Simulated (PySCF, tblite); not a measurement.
# C₃H₁₅GeNSi₂: geometry, infrared bands and NMR shifts

What infrared bands and NMR shifts should C₃H₁₅GeNSi₂ (`CC[CH2][GeH2][Si@H](N)[SiH3]`) show?

Computed with tblite 0.8.0 and PySCF 2.14.0, with density-fitted response routines of our own, on a single molecule in the gas phase. Atoms count from 0, in the outputs and in this text.

## (1) The molecule as given

22 atoms, charge 0, multiplicity 1; geometry from: force field or distance geometry start.

Bonds of the start (Å): C0–C1 1.50, C1–C2 1.52, C2–Ge3 1.93, Ge3–Si4 2.32, Si4–N5 1.76, Si4–Si6 2.24, C0–H7 1.10, C0–H8 1.09, C0–H9 1.12, C1–H10 1.13, C1–H11 1.10, C2–H12 1.08, C2–H13 1.12, Ge3–H14 1.56, Ge3–H15 1.57, Si4–H16 1.49, N5–H17 1.04, N5–H18 1.03, Si6–H19 1.49, Si6–H20 1.47, Si6–H21 1.46.

## (2) Geometry optimisation with GFN2-xTB

What the job is given:

```
{"job": {"kind": "relax", "xc": "GFN2-xTB", "basis": "xTB"}, "charge": 0, "multiplicity": 1}
C     -3.726100    -0.279800    -0.284400
C     -2.472800    -0.241900     0.535400
C     -1.453800     0.586200    -0.236200
Ge     0.244300     0.757200     0.658500
Si     1.925400    -0.400100    -0.437800
N      2.424100    -1.873700     0.386700
Si     3.709400     0.959100    -0.463800
H     -3.503800    -0.757700    -1.253900
H     -4.032700     0.750300    -0.481300
H     -4.576100    -0.804300     0.218900
H     -2.675200     0.193200     1.557400
H     -2.118900    -1.277000     0.671200
H     -1.379800     0.150000    -1.222000
H     -1.895600     1.609100    -0.315200
H      0.596900     2.275200     0.659100
H      0.200500     0.310400     2.158100
H      1.497300    -0.643700    -1.842800
H      1.644300    -2.490200     0.683500
H      3.202200    -2.377200    -0.070000
H      4.807000     0.214000    -1.135100
H      4.136500     1.122200     0.929000
H      3.436700     2.238200    -1.117100
```

The run is started by

```bash
$ OMP_NUM_THREADS=1 python probes_run.py task.json out
```

The driver reads the jobs from task.json and runs them one after another.

What it wrote:

```text
step      E/eV     max force
  0    -608.33659    1.585
  1    -608.49383    0.684
  2    -608.56321    0.438
  3    -608.59713    0.507
  4    -608.64111    0.465
  5    -608.67136    0.413
  6    -608.69693    0.281
  7    -608.71678    0.376
  8    -608.73541    0.322
  9    -608.75001    0.311
 10    -608.75919    0.203
 11    -608.76542    0.186
 12    -608.77223    0.220
 13    -608.77977    0.232
 14    -608.78590    0.196
 15    -608.78962    0.140
 16    -608.79208    0.099
 17    -608.79459    0.120
 18    -608.79762    0.148
 19    -608.80055    0.120
 20    -608.80285    0.113
 21    -608.80469    0.116
 22    -608.80632    0.078
 23    -608.80768    0.081
 24    -608.80879    0.072
 25    -608.80997    0.083
 26    -608.81162    0.105
 27    -608.81388    0.126
 28    -608.81625    0.123
 29    -608.81802    0.084
 30    -608.81925    0.076
 31    -608.82045    0.079
 32    -608.82181    0.105
 33    -608.82317    0.109
 34    -608.82438    0.086
 35    -608.82541    0.075
 36    -608.82626    0.069
 37    -608.82698    0.064
 38    -608.82760    0.059
 39    -608.82817    0.065
 40    -608.82870    0.054
 41    -608.82915    0.051
 42    -608.82953    0.043
 43    -608.82989    0.050
 44    -608.83030    0.058
 45    -608.83082    0.056
 46    -608.83149    0.054
 47    -608.83231    0.059
 48    -608.83315    0.061
 49    -608.83387    0.056
 50    -608.83439    0.048
 51    -608.83479    0.047
 52    -608.83517    0.041
 53    -608.83553    0.043
 54    -608.83583    0.034
 55    -608.83611    0.038
 56    -608.83639    0.036
 57    -608.83665    0.036
 58    -608.83683    0.030
 59    -608.83695    0.025
 60    -608.83704    0.032
 61    -608.83716    0.031
 62    -608.83726    0.020
 63    -608.83732    0.015
 64    -608.83736    0.013
 65    -608.83738    0.011
 66    -608.83741    0.015
 67    -608.83745    0.015
 68    -608.83749    0.016
 69    -608.83755    0.020
 70    -608.83766    0.027
 71    -608.83780    0.031
 72    -608.83796    0.027
 73    -608.83809    0.027
 74    -608.83821    0.025
 75    -608.83834    0.031
 76    -608.83850    0.040
 77    -608.83868    0.043
 78    -608.83881    0.034
 79    -608.83888    0.021
 80    -608.83894    0.015
 81    -608.83898    0.018
 82    -608.83904    0.024
 83    -608.83911    0.025
 84    -608.83917    0.019
 85    -608.83921    0.013
 86    -608.83926    0.014
 87    -608.83931    0.019
 88    -608.83940    0.027
 89    -608.83951    0.029
 90    -608.83964    0.023
 91    -608.83976    0.025
 92    -608.83989    0.031
 93    -608.84003    0.042
 94    -608.84020    0.042
 95    -608.84040    0.033
 96    -608.84063    0.038
 97    -608.84092    0.041
 98    -608.84133    0.055
 99    -608.84183    0.056
100    -608.84246    0.053
101    -608.84283    0.098
102    -608.84312    0.129
103    -608.84443    0.063
104    -608.84520    0.056
105    -608.84647    0.080
106    -608.84743    0.082
107    -608.84872    0.085
108    -608.85041    0.072
109    -608.84728    0.233
110    -608.85300    0.057
111    -608.85422    0.042
112    -608.84384    0.353
113    -608.85572    0.054
114    -608.85656    0.055
115    -608.84522    0.409
116    -608.85805    0.052
117    -608.85908    0.051
118    -608.84748    0.442
119    -608.86132    0.055
120    -608.86271    0.061
121    -608.86033    0.316
122    -608.86610    0.070
123    -608.86743    0.077
124    -608.86963    0.146
125    -608.87121    0.081
126    -608.87273    0.053
127    -608.87498    0.078
128    -608.87718    0.100
129    -608.87926    0.074
130    -608.88129    0.070
131    -608.88263    0.069
132    -608.88390    0.069
133    -608.88551    0.087
134    -608.88625    0.083
135    -608.88683    0.054
136    -608.88740    0.040
137    -608.88782    0.035
138    -608.88832    0.038
139    -608.88874    0.034
140    -608.88907    0.039
141    -608.88931    0.028
142    -608.88945    0.032
143    -608.88955    0.021
144    -608.88963    0.018
145    -608.88968    0.019
146    -608.88973    0.014
147    -608.88980    0.015
148    -608.88988    0.018
149    -608.88997    0.020
150    -608.89006    0.021
151    -608.89014    0.021
152    -608.89021    0.022
153    -608.89030    0.024
154    -608.89040    0.027
155    -608.89052    0.025
156    -608.89066    0.028
157    -608.89081    0.025
158    -608.89095    0.031
159    -608.89107    0.033
160    -608.89117    0.027
161    -608.89124    0.018
162    -608.89131    0.023
163    -608.89137    0.023
164    -608.89144    0.019
165    -608.89149    0.013
166    -608.89153    0.019
167    -608.89156    0.018
168    -608.89159    0.010
```

The steps of the relaxation: (not every step is listed)

```tsv
step	energy from step 0 (eV)	largest force (eV/Å)
0	0.0000	1.5847
1	-0.1572	0.6845
2	-0.2266	0.4379
3	-0.2605	0.5072
4	-0.3045	0.4647
5	-0.3348	0.4126
6	-0.3603	0.2810
7	-0.3802	0.3758
8	-0.3988	0.3219
23	-0.4711	0.0805
38	-0.4910	0.0591
53	-0.4989	0.0434
68	-0.5009	0.0158
83	-0.5025	0.0247
98	-0.5047	0.0549
113	-0.5191	0.0537
128	-0.5406	0.0998
143	-0.5530	0.0211
158	-0.5544	0.0315
163	-0.5548	0.0232
164	-0.5548	0.0187
165	-0.5549	0.0132
166	-0.5549	0.0193
167	-0.5550	0.0181
168	-0.5550	0.0100
```

Distances of close pairs at the start and the end, largest changes first:

```tsv
bond	before (Å)	after (Å)	change (Å)
Si4–Si6	2.243	2.313	+0.070
C2–Ge3	1.927	1.989	+0.062
Ge3–H15	1.565	1.517	-0.048
Ge3–H14	1.558	1.516	-0.042
Ge3–Si4	2.317	2.354	+0.037
C1–H10	1.129	1.094	-0.035
Si4–N5	1.761	1.727	-0.034
C0–H9	1.118	1.088	-0.030
```

The final coordinates are the input of the step that follows.

## (3) Infrared spectrum with GFN2-xTB

What the job is given:

```
{"job": {"kind": "ir", "xc": "GFN2-xTB", "basis": "xTB"}, "charge": 0, "multiplicity": 1}
C     -3.623446    -0.514224    -0.427080
C     -2.193040    -0.450835     0.095504
C     -1.621955     0.960304     0.040294
Ge     0.227283     1.051302     0.767785
Si     1.813081    -0.315648    -0.307283
N      2.073078    -1.612409     0.802996
Si     3.875594     0.644227    -0.725197
H     -3.667327    -0.172247    -1.459394
H     -4.275033     0.121407     0.169342
H     -4.005172    -1.532466    -0.384961
H     -2.171254    -0.807979     1.129248
H     -1.563331    -1.121059    -0.497350
H     -1.620459     1.310803    -0.994252
H     -2.268964     1.638061     0.600846
H      0.597274     2.521854     0.754462
H      0.090468     0.790317     2.256064
H      1.182376    -0.771333    -1.573327
H      1.285324    -2.012021     1.288289
H      2.742974    -2.332859     0.588353
H      4.776589    -0.276133    -1.428269
H      4.587128     1.071440     0.481679
H      3.748400     1.828884    -1.579384
```

What it wrote:

```text
mode    cm-1     km/mol
  1     -15.0      0.03
  2      -3.5      0.35
  3      36.7      0.17
  4      63.3      0.01
  5      83.6      1.40
  6     113.0      0.39
  7     149.6      2.02
  8     157.7      2.00
  9     185.7      0.06
 10     231.4      0.02
 11     234.1     13.74
 12     296.5     14.02
 13     317.6     24.82
 14     329.4      7.13
 15     433.1     26.81
 16     440.5     32.09
 17     479.5     14.47
 18     488.6    133.24
 19     578.3    207.06
 20     593.2    324.97
 21     636.3    214.47
 22     655.2    128.91
 23     689.8     39.49
 24     742.8    148.16
 25     780.3    492.57
 26     807.9     50.46
 27     809.8    138.31
 28     817.6    130.45
 29     838.1     17.36
 30     875.0    230.17
 31     883.4    121.88
 32     945.0      1.14
 33     998.2     36.53
 34    1075.0      8.04
 35    1112.6     12.11
 36    1215.2      3.08
 37    1225.2      1.12
 38    1281.6      0.52
 39    1344.7      1.44
 40    1415.6      0.71
 41    1471.4      0.12
 42    1492.6      0.43
 43    1503.9      2.82
 44    1507.5      1.40
 45    1522.1     48.51
 46    1844.8    403.31
 47    1920.2    598.91
 48    2027.7    362.66
 49    2215.6    337.57
 50    2227.8    320.56
 51    2239.6    285.80
 52    2934.0      7.57
 53    2945.1    105.07
 54    2953.7     49.07
 55    2958.9     25.75
 56    3024.0     54.16
 57    3024.8     50.85
 58    3031.7     34.38
 59    3458.1      0.74
 60    3496.7      3.85
```

Which atoms move in the most intense modes:

```tsv
cm⁻¹	km/mol	atoms
593	325.0	H14 42 %, H16 25 %, C2 15 %
780	492.6	H20 24 %, H21 23 %, H19 19 %, H17 11 %
1845	403.3	H15 55 %, H14 44 %
1920	598.9	H14 55 %, H15 43 %
2028	362.7	H16 96 %
2216	337.6	H19 97 %
2228	320.6	H21 97 %
2240	285.8	H20 96 %
```

## (4) Nuclear shieldings: PBE0/pcSseg-1

The job, as its differences from that of step 3:

```diff
@@ -1,2 +1,2 @@
-{"job": {"kind": "ir", "xc": "GFN2-xTB", "basis": "xTB"}, "charge": 0, "multiplicity": 1}
+{"job": {"kind": "nmr", "xc": "PBE0", "basis": "pcSseg-1"}, "charge": 0, "multiplicity": 1}
 C     -3.623446    -0.514224    -0.427080
```

Level: GIAO PBE0/pcSseg-1 NMR shielding, non-relativistic, gas phase.

What it wrote:

```text
coarse grid: 77984 points
cycle   1  E = -2833.0199414010  dE = -4.226e-01  |g| = 9.720e-01  |ddm| = 4.130e+00
cycle   2  E = -2832.9529818411  dE =  6.696e-02  |g| = 1.070e+00  |ddm| = 1.315e+00
cycle   3  E = -2833.1174206910  dE = -1.644e-01  |g| = 1.306e-01  |ddm| = 9.225e-01
cycle   4  E = -2833.1210588831  dE = -3.638e-03  |g| = 4.628e-02  |ddm| = 1.670e-01
cycle   5  E = -2833.1214070426  dE = -3.482e-04  |g| = 7.846e-03  |ddm| = 4.120e-02
cycle   6  E = -2833.1214196468  dE = -1.260e-05  |g| = 1.903e-03  |ddm| = 1.042e-02
cycle   7  E = -2833.1214205745  dE = -9.277e-07  |g| = 6.613e-04  |ddm| = 2.710e-03
final grid: 162088 points
cycle   8  E = -2833.1214613049  dE =  3.320e-08  |g| = 9.120e-04  |ddm| = 2.561e-03
cycle   9  E = -2833.1214610979  dE =  2.070e-07  |g| = 1.295e-03  |ddm| = 2.142e-03
cycle  10  E = -2833.1214615154  dE = -4.175e-07  |g| = 5.323e-05  |ddm| = 1.234e-03
cycle  11  E = -2833.1214615160  dE = -5.975e-10  |g| = 1.241e-05  |ddm| = 5.556e-05
converged SCF energy = -2833.1214615160

GIAO shielding tensors (ppm)
atom      isotropic    diamagn.    paramagn.     s11        s22        s33       span
  0 C      165.744     244.377     -78.633    150.591    158.244    188.399     37.808
  1 C      161.105     249.323     -88.217    150.140    158.803    174.372     24.232
  2 C      167.883     254.555     -86.672    154.313    165.367    183.971     29.658
  3 Ge    1577.393    2759.540   -1182.147   1488.499   1556.374   1687.306    198.807
  4 Si     396.102     880.668    -484.565    355.414    361.177    471.716    116.301
  5 N      265.856     316.899     -51.043    220.603    262.434    314.531     93.928
  6 Si     463.834     879.629    -415.795    449.685    459.994    481.822     32.137
  7 H       30.711      28.732       1.979     26.613     29.013     36.506      9.894
  8 H       30.687      27.933       2.753     26.516     28.788     36.756     10.240
  9 H       30.328      27.372       2.957     25.392     27.514     38.079     12.687
 10 H       30.271      33.492      -3.222     24.455     31.744     34.613     10.159
 11 H       30.071      34.471      -4.399     23.503     32.096     34.615     11.112
 12 H       30.846      34.540      -3.695     25.854     30.291     36.392     10.537
 13 H       30.713      33.560      -2.847     24.994     30.155     36.990     11.996
 14 H       27.866      31.687      -3.820     20.544     23.477     39.577     19.033
 15 H       28.046      32.233      -4.187     21.632     23.474     39.031     17.399
 16 H       26.071      30.927      -4.856     23.115     24.642     30.456      7.341
 17 H       31.777      33.394      -1.617     22.360     30.538     42.433     20.073
 18 H       31.927      29.627       2.300     23.035     28.095     44.649     21.614
 19 H       28.133      28.284      -0.152     24.574     25.842     33.982      9.408
 20 H       28.210      28.413      -0.203     24.737     26.316     33.576      8.839
 21 H       28.363      28.845      -0.482     24.685     26.561     33.844      9.159
```

Wall time 82 s (1 thread of Arm Neoverse N1, shared host); peak memory 0.99 GiB.

The references, computed at this level on geometries of the same kind, shield at (ppm): ¹H TMS 31.72, ¹³C TMS 186.9, ²⁹Si TMS 349.2, ¹⁵N NH3 267.7, ⁷³Ge GeMe4 1331. Their shielding less the atom's gives the shift. The references are single molecules in the gas phase, so shifts against H2O, NH3, PH3, H3PO4 or CFCl3 are not on the usual liquid scales and can be off by tens of ppm. Atoms listed in one row are averaged.

```tsv
atoms	environment	σ (ppm)	δ (ppm)
C1	sp3 CH2	161.1	25.8
C0	methyl carbon	165.7	21.2
C2	sp3 CH2 bonded to Ge	167.9	19.0
H16	hydrogen on a silicon bonded to Ge, N, Si	26.07	5.65
H14	hydrogen on a germanium bonded to C, Si	27.87	3.85
H15	hydrogen on a germanium bonded to C, Si	28.05	3.67
H19, H20, H21	hydrogen on a silicon bonded to Si	28.24	3.48
H11	hydrogen on an sp3 CH2	30.07	1.65
H10	hydrogen on an sp3 CH2	30.27	1.45
H7, H8, H9	hydrogen on a methyl carbon	30.58	1.14
H13	hydrogen on an sp3 CH2 bonded to Ge	30.71	1.00
H12	hydrogen on an sp3 CH2 bonded to Ge	30.85	0.87
H17, H18	hydrogen on a nitrogen bonded to Si	31.85	-0.13
Ge3	germanium bonded to C, Si, 2 H	1577	-246
Si4	silicon bonded to Ge, N, Si, H	396.1	-46.9
Si6	silicon bonded to Si, 3 H	463.8	-114.7
N5	nitrogen bonded to Si, 2 H	265.9	1.9
```

Charges from the same density, by scheme (e):

```tsv
atoms	Mulliken	IAO	Hirshfeld	ESP fit
C0	-0.25	-0.41	-0.12	-0.50
C1	-0.30	-0.24	-0.07	0.32
C2	-0.49	-0.47	-0.14	-0.26
Ge3	-0.01	0.32	0.23	0.11
Si4	0.48	0.50	0.22	0.42
N5	-0.63	-0.84	-0.32	-1.00
Si6	0.20	0.28	0.21	0.18
```

Mayer bond orders: C0–C1 1.06, C1–C2 1.01, C2–Ge3 0.94, Ge3–Si4 0.88, Si4–N5 1.02, Si4–Si6 0.92.

## (5) Results

| quantity | value |
| --- | --- |
| strongest single infrared mode (GFN2-xTB) | 1920 cm⁻¹, 599 km/mol |
| zero-point energy (GFN2-xTB) | 103.2 kcal/mol |
| ¹³C shifts against TMS (PBE0/pcSseg-1) | 25.8, 21.2, 19.0 ppm |
| ¹H shifts against TMS (PBE0/pcSseg-1, means over atoms taken as alike) | 5.65, 3.85, 3.67, 3.48, 1.65, 1.45, 1.14, 1.00, 0.87, -0.13 ppm |
| ⁷³Ge shifts against GeMe4 (PBE0/pcSseg-1) | -246 ppm |
| ²⁹Si shifts against TMS (PBE0/pcSseg-1) | -46.9, -114.7 ppm |
| ¹⁵N shifts against NH3 (PBE0/pcSseg-1) | 1.9 ppm |

Relaxing lowered the energy by 0.555 eV in 168 steps; the close pair that moved most is Si4–Si6, from 2.243 to 2.313 Å. The lowest mode is slightly imaginary (15i cm⁻¹), a soft motion within the noise of the Hessian, so the minimum is not strictly shown. The strongest single mode, at 1920 cm⁻¹, moves mainly H14 and H15. Unscaled tight-binding wavenumbers are off by several per cent, some by more. Its intensities can rank the bands wrongly. At PBE0/pcSseg-1: The widest tensor belongs to Ge3: span 199 ppm, with a paramagnetic part of -1182 ppm. Spin-orbit coupling is left out, which matters for shieldings and couplings at and beside the heavy atoms.
